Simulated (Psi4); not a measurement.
# CH2ClI (chloroiodomethane) at CCSD/def2-SVPD (core potential), part 2 of 2

Psi4 1.11. The steps go on from the part before.

### Step 3. The triplet

ch2cli.inp

```
memory 2200 MB

molecule {
  0 3
  Cl
  C 1 R2
  I 2 R3 1 A3
  H 2 R4 1 A4 3 D4
  H 2 R5 4 A5 1 D5

  R2 = 1.75376
  R3 = 2.135018
  A3 = 113.91884
  R4 = 1.084626
  A4 = 109.05317
  D4 = -118.92271
  R5 = 1.084631
  A5 = 111.64966
  D5 = 120.57452
  units angstrom
  symmetry c1
  no_reorient
  no_com
}

set {
  reference uhf
  puream true
  e_convergence 1e-09
  d_convergence 1e-08
  scf_type pk
  num_frozen_docc 10
  maxiter 100
}

e_tot, wfn = energy('ccsd/def2-SVPD', return_wfn=True)
```

Command:

```bash
$ psi4 -n 1 ch2cli.inp ch2cli.out
```

ch2cli.out:

```text
Psi4 1.11 release

   => Loading Basis Set <=

    Name: DEF2-SVPD
    Role: ORBITAL
    Keyword: BASIS

    !!!  WARNING: ECP capability is in beta. Please check occupations closely.  !!!

         ---------------------------------------------------------
                                   SCF
                              UHF Reference
                        1 Threads,   2098 MiB Core
         ---------------------------------------------------------

  ==> Geometry <==

    Molecular point group: c1
    Full point group: C1

    Geometry (in Angstrom), charge = 0, multiplicity = 3:

       Center              X                  Y                   Z               Mass
    ------------   -----------------  -----------------  -----------------  -----------------
         CL          -0.000000049727     1.402450085592    -2.033701152237    34.968852682000
         C           -0.000000049727     1.402450085592    -0.279941152237    12.000000000000
         I           -0.000000049727    -0.549214035628     0.585685221129   126.904471900000
         H           -0.897334990679     1.898269745251     0.074130067603     1.007825032230
         H            0.897343569819     1.898267912621     0.074125955838     1.007825032230

  Running in c1 symmetry.

  Rotational constants: A =      0.94104  B =      0.05397  C =      0.05155 [cm^-1]
  Rotational constants: A =  28211.72420  B =   1617.89523  C =   1545.33185 [MHz]
  Nuclear repulsion =  160.591316158324588

  Charge       = 0
  Multiplicity = 3
  Electrons    = 50
  Nalpha       = 26
  Nbeta        = 24

  ==> Algorithm <==

  SCF Algorithm Type is PK.
  DIIS enabled.
  MOM disabled.
  Fractional occupation disabled.
  Guess Type is SAD.
  Energy threshold   = 1.00e-09
  Density threshold  = 1.00e-08
  Integral threshold = 1.00e-12

  ==> Primary Basis <==

  Basis Set: DEF2-SVPD
    Blend: DEF2-SVPD
    Number of shells: 40
    Number of basis functions: 98
    Number of Cartesian functions: 105
    Spherical Harmonics?: true
    Max angular momentum: 2

  Core potential: DEF2-SVPD
    Number of shells: 4
    Number of ECP primitives: 29
    Number of ECP core electrons: 28
    Max angular momentum: 3

  ==> Integral Setup <==

  Using in-core PK algorithm.
   Calculation information:
      Number of atoms:                   5
      Number of AO shells:              40
      Number of primitives:             73
      Number of atomic orbitals:       105
      Number of basis functions:        98

      Integral cutoff                 1.00e-12
      Number of threads:                 1

  Performing in-core PK
  Using 23537052 doubles for integral storage.
  We computed 325457 shell quartets total.
  Whereas there are 336610 unique shell quartets.

  ==> DiskJK: Disk-Based J/K Matrices <==

    J tasked:                  Yes
    K tasked:                  Yes
    wK tasked:                  No
    Memory [MiB]:             1573
    Schwarz Cutoff:          1E-12

  Minimum eigenvalue in the overlap matrix is 4.9916310459E-04.
  Reciprocal condition number of the overlap matrix is 6.5130198844E-05.
    Using symmetric orthogonalization.

  ==> Pre-Iterations <==

  SCF Guess: Superposition of Atomic Densities via on-the-fly atomic UHF (no occupation information).

   -------------------------
    Irrep   Nso     Nmo
   -------------------------
     A         98      98
   -------------------------
    Total      98      98
   -------------------------

  ==> Iterations <==

                        Total Energy        Delta E     RMS |[F,P]|

   @UHF iter SAD:  -792.38251665313737   -7.92383e+02   0.00000e+00
   @UHF iter   1:  -794.31295879576965   -1.93044e+00   8.50237e-03 DIIS/ADIIS
   @UHF iter   2:  -794.53671550559261   -2.23757e-01   7.05846e-03 DIIS/ADIIS
   @UHF iter   3:  -794.82312636049903   -2.86411e-01   9.98603e-04 DIIS/ADIIS
   @UHF iter   4:  -794.84569077969013   -2.25644e-02   6.00629e-04 DIIS/ADIIS
   @UHF iter   5:  -794.85552291690260   -9.83214e-03   2.79270e-04 DIIS/ADIIS
   @UHF iter   6:  -794.85790247746718   -2.37956e-03   1.09610e-04 DIIS/ADIIS
   @UHF iter   7:  -794.85808538766059   -1.82910e-04   6.35834e-05 DIIS
   @UHF iter   8:  -794.85816385864189   -7.84710e-05   2.90371e-05 DIIS
   @UHF iter   9:  -794.85818952144700   -2.56628e-05   1.36530e-05 DIIS
   @UHF iter  10:  -794.85819442471620   -4.90327e-06   5.83280e-06 DIIS
   @UHF iter  11:  -794.85819546021037   -1.03549e-06   2.46062e-06 DIIS
   @UHF iter  12:  -794.85819563081816   -1.70608e-07   1.11078e-06 DIIS
   @UHF iter  13:  -794.85819566900102   -3.81829e-08   5.66657e-07 DIIS
   @UHF iter  14:  -794.85819568059082   -1.15898e-08   2.30249e-07 DIIS
   @UHF iter  15:  -794.85819568324735   -2.65652e-09   1.48821e-07 DIIS
   @UHF iter  16:  -794.85819568498914   -1.74180e-09   9.25732e-08 DIIS
   @UHF iter  17:  -794.85819568594820   -9.59062e-10   3.71342e-08 DIIS
   @UHF iter  18:  -794.85819568606985   -1.21645e-10   2.18735e-08 DIIS
   @UHF iter  19:  -794.85819568610475   -3.49019e-11   1.90044e-08 DIIS
   @UHF iter  20:  -794.85819568612601   -2.12594e-11   1.81235e-08 DIIS
   @UHF iter  21:  -794.85819568615238   -2.63753e-11   1.78383e-08 DIIS
   @UHF iter  22:  -794.85819568618115   -2.87628e-11   1.77448e-08 DIIS
   @UHF iter  23:  -794.85819568622981   -4.86580e-11   1.76374e-08 DIIS
   @UHF iter  24:  -794.85819568643331   -2.03499e-10   1.72339e-08 DIIS
   @UHF iter  25:  -794.85819568724378   -8.10473e-10   1.55578e-08 DIIS
   @UHF iter  26:  -794.85819568905254   -1.80876e-09   1.04654e-08 DIIS
   @UHF iter  27:  -794.85819569004775   -9.95215e-10   5.14264e-09 DIIS
  Energy and wave function converged.

[... 2 lines left out ...]
   @Spin Contamination Metric:   2.170305986E-02
   @S^2 Expected:                2.000000000E+00
   @S^2 Observed:                2.021703060E+00
   @S   Expected:                1.000000000E+00
   @S   Observed:                1.000000000E+00
[... 36 lines left out ...]
    Final Occupation by Irrep:
[... 6 lines left out ...]
  @UHF Final Energy:  -794.85819569004775
[... 3 lines left out ...]
    Nuclear Repulsion Energy =            160.5913161583245881
    One-Electron Energy =               -1524.0540707926500090
    Two-Electron Energy =                 568.6045589442776418
    Total Energy =                       -794.8581956900477508
[... 23 lines left out ...]
 Dipole X            :         -0.0000069            0.0000117            0.0000048
 Dipole Y            :        -42.0973495           42.1834846            0.0861351
 Dipole Z            :         41.2981530          -40.5576422            0.7405108
[... 20 lines left out ...]
 OEINTS: Overlap, kinetic, potential, dipole, and quadrupole integrals
[... 85 lines left out ...]
	Frozen core energy     =   -764.13398894971954

	Size of irrep 0 of <AB|CD> integrals:      6.533 (MW) /     52.265 (MB)
	Total:                                     6.533 (MW) /     52.265 (MB)

	Size of irrep 0 of <ab|cd> integrals:      7.295 (MW) /     58.363 (MB)
	Total:                                     7.295 (MW) /     58.363 (MB)

	Size of irrep 0 of <Ab|Cd> integrals:     28.388 (MW) /    227.101 (MB)
	Total:                                    28.388 (MW) /    227.101 (MB)

	Size of irrep 0 of <IA|BC> integrals:      5.972 (MW) /     47.776 (MB)
	Total:                                     5.972 (MW) /     47.776 (MB)

	Size of irrep 0 of <ia|bc> integrals:      5.673 (MW) /     45.385 (MB)
	Total:                                     5.673 (MW) /     45.385 (MB)

	Size of irrep 0 of <Ia|Bc> integrals:      6.308 (MW) /     50.467 (MB)
	Total:                                     6.308 (MW) /     50.467 (MB)

	Size of irrep 0 of <iA|bC> integrals:      5.371 (MW) /     42.965 (MB)
	Total:                                     5.371 (MW) /     42.965 (MB)

	Size of irrep 0 of tIjAb amplitudes:       1.193 (MW) /      9.548 (MB)
	Total:                                     1.193 (MW) /      9.548 (MB)

	Nuclear Rep. energy          =    160.59131615832459
	SCF energy                   =   -794.85819569004775
	One-electron energy          =   -346.63746169977037
	Two-electron (AA) energy     =     39.95812555610782
	Two-electron (BB) energy     =     31.33857315240894
	Two-electron (AB) energy     =     84.02524009250088
	Two-electron energy          =    155.32193880101767
	Reference energy             =   -794.85819569014768

	total time  =         14 seconds =       0.23 minutes
            **************************
            *                        *
            *        CCENERGY        *
            *                        *
            **************************

    Nuclear Rep. energy (wfn)     =  160.591316158324588
    SCF energy          (wfn)     = -794.858195690047751
    Reference energy    (file100) = -794.858195690147681

    Input parameters:
    -----------------
    Wave function   =     CCSD
    Reference wfn   =     UHF
    Brueckner       =     No
    Memory (Mbytes) =     2200.0
    Maxiter         =    100
    R_Convergence   =     1.0e-07
    E_Convergence   =     1.0e-09
    Restart         =     Yes
    DIIS            =     Yes
    AO Basis        =     NONE
    ABCD            =     NEW
    Cache Level     =     2
    Cache Type      =     LRU
    Print Level     =     1
    Num. of threads =     1
    # Amps to Print =     10
    Print MP2 Amps? =     No
    Analyze T2 Amps =     No
    Print Pair Ener =     No
    Local CC        =     No
    SCS-MP2         =     False
    SCSN-MP2        =     False
    SCS-CCSD        =     False

MP2 correlation energy -0.4071700335786703
                Solving CC Amplitude Equations
                ------------------------------
  Iter             Energy              RMS        T1Diag      D1Diag    New D1Diag    D2Diag
  ----     ---------------------    ---------   ----------  ----------  ----------   --------
     0        -0.407170033578670    0.000e+00    0.000000    0.000000    0.000000    0.000000
     1        -0.428593740331824    8.197e-02    0.011060    0.000000    0.000000    0.000000
     2        -0.439808821630351    2.570e-02    0.013405    0.000000    0.000000    0.000000
[... 17 lines of this table left out ...]
    20        -0.441960277538255    3.542e-08    0.018545    0.000000    0.000000    0.000000

    Iterations converged.

    Largest TIA Amplitudes:
             15   2        -0.0334720799
             15   4         0.0166214168
             15  11        -0.0162569940
             15  16        -0.0150322936
             15   3        -0.0149192736
              9  16        -0.0121996968
             15   7         0.0109880913
             15   0        -0.0104741816
             15   5        -0.0101841333
             15  18         0.0094618290

    Largest Tia Amplitudes:
             11   0        -0.0299982778
              8   0         0.0255035558
             10   9         0.0160454267
             10   8         0.0158926056
             10  19        -0.0144290716
             10  17         0.0113133123
             12  19         0.0097236478
             10  12        -0.0095174630
             10   1         0.0094429500
              9  52        -0.0086801848

    Largest TIJAB Amplitudes:
     13  12  49  48        -0.0122807760
     14  11  37  36        -0.0109844619
     13  10  17  13         0.0105315163
     13  12  49  20        -0.0098477385
     14  11   8   7        -0.0095907976
     14  11  37   8         0.0089061863
     15  14  15  14        -0.0088531719
     15  11  16  10         0.0087907737
     14  11   9   8        -0.0087334680
     13  12  20  19         0.0087070766

    Largest Tijab Amplitudes:
     11  10  51  50         0.0109732203
     12  11  51  50        -0.0104002395
     11   9  18  16         0.0088327084
     11   9  18  15         0.0077878096
     13   7  10   0        -0.0074461797
     13   7  38   0         0.0073477417
     13   6  38   0        -0.0069680487
     12   9  25  16         0.0066354939
     11  10  51  21         0.0065546866
     13  11  51  50        -0.0065397914

    Largest TIjAb Amplitudes:
     10   9  13  16        -0.0227212497
     10   9  13  15        -0.0200408259
     13  11  49  50        -0.0188803991
     14   7  36   0         0.0173868767
     13  11  48  51        -0.0164487293
     14  13  37  39        -0.0161832105
     14  13  36  38        -0.0159642685
     15   7  10   0        -0.0158194367
     14   7   8   0        -0.0151519624
     14   6  36   0        -0.0151389876

    SCF energy       (wfn)                    = -794.858195690047751
    Reference energy (file100)                = -794.858195690147681

    Opposite-spin MP2 correlation energy      =   -0.296235646125156
    Same-spin MP2 correlation energy          =   -0.110934387453515
    Singles MP2 correlation energy            =   -0.000000000000000
    MP2 correlation energy                    =   -0.407170033578670
      * MP2 total energy                      = -795.265365723726404

    Opposite-spin CCSD correlation energy     =   -0.336314475255284
    Same-spin CCSD correlation energy         =   -0.105645802282972
    Singles CCSD correlation energy           =    0.000000000000000
    CCSD correlation energy                   =   -0.441960277538255
      * CCSD total energy                     = -795.300155967685896

    Psi4 run time: 0:01:59.78
```

It took 2 min on 1 thread of Intel Xeon Platinum 8259CL at 2.50GHz (Skylake/Cascade Lake), shared host; peak memory 0.75 GiB.

### Step 4. Summary of results

The summary covers parts 1 to 2.

At CCSD/def2-SVPD (core potential), 10 core orbitals frozen:

| quantity | value |
| --- | --- |
| singlet: total energy | -795.45967 Eh |
| singlet: HOMO energy (Hartree–Fock orbitals) | -10.28 eV |
| singlet: LUMO energy (Hartree–Fock orbitals) | 1.28 eV |
| singlet: HOMO–LUMO gap (Hartree–Fock orbitals) | 11.56 eV |
| singlet: correlation energy (10 core orbitals frozen) | -456.1 mEh |
| singlet: T1 diagnostic | 0.009 |
| triplet: total energy | -795.30016 Eh |
| triplet: HOMO energy (Hartree–Fock orbitals) (highest over α and β) | -6.28 eV |
| triplet: LUMO energy (Hartree–Fock orbitals) (lowest over α and β) | -1.88 eV |
| triplet: correlation energy (10 core orbitals frozen) | -442.0 mEh |
| triplet: ⟨S²⟩ of the reference determinant | 2.022 |
| triplet: T1 diagnostic | 0.019 |
| vertical energy of the triplet above the singlet | 4.341 eV |

In words: At this shape the triplet lies 4.34 eV (419 kJ/mol) above the singlet.
